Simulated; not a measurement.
AlGeH4NO, SMILES [NH2][Al]1[O][GeH2]1, vertical energies of changing the electron count

With the DFT code, driven from Python.

`algeh4no.xyz`
```text
8

N    -1.07480    1.90020   -0.18970
Al    0.20800    0.58550   -0.03650
O     1.29390   -0.43810    0.96760
Ge    0.56030   -1.79060    0.14130
H    -0.63620    2.85370   -0.08930
H    -1.45690    1.93400   -1.19210
H     1.47710   -2.50260   -0.84040
H    -0.27920   -2.59930    1.18330
```

Run as a notebook:

```python
import dft as az

BASIS_SET = "def2-SVPD"
FUNCTIONAL = "r2scan0"
```

```python
def energy_of(molecule, charge=0, unpaired=0):
    calc = molecule.calculation().basis(gaussian=BASIS_SET).functional(FUNCTIONAL)
    if charge:
        calc = calc.charge(charge)
    if unpaired:
        calc = calc.spin("collinear", total=unpaired)
    return calc.run(threads=1, pin="off").report["free_energy_ev"]
```

```python
system = az.Crystal.molecule_from_extxyz("algeh4no.xyz")

# delta-SCF style differences, no relaxation
parent = energy_of(system, 0, 0)
cation = energy_of(system, 1, 1)
print(f"E(N)   = {parent:.5f} eV")
print(f"E(N-1) = {cation:.5f} eV  (1 unpaired)")
print(f"vertical ionisation energy {cation - parent:.3f} eV")
```

    E(N)   = -66702.24610 eV
    E(N-1) = -66694.78305 eV  (1 unpaired)
    vertical ionisation energy 7.463 eV

At this unrelaxed geometry removing an electron costs 7.46 eV.

What to keep in mind:
- Total energies depend on the basis set; only differences at equal settings carry meaning.
- The geometry is a force-field or estimated start, not a minimum of this method, and the basis set is short of its limit. All parts are taken at fixed geometry, without zero-point energy. At an unrelaxed start these energies can be a whole eV from those at the minimum, and a small affinity can change sign.
- Wall time of the script: 29 s on 1 thread of Arm Neoverse V2 (shared host), peak memory 0.56 GiB.
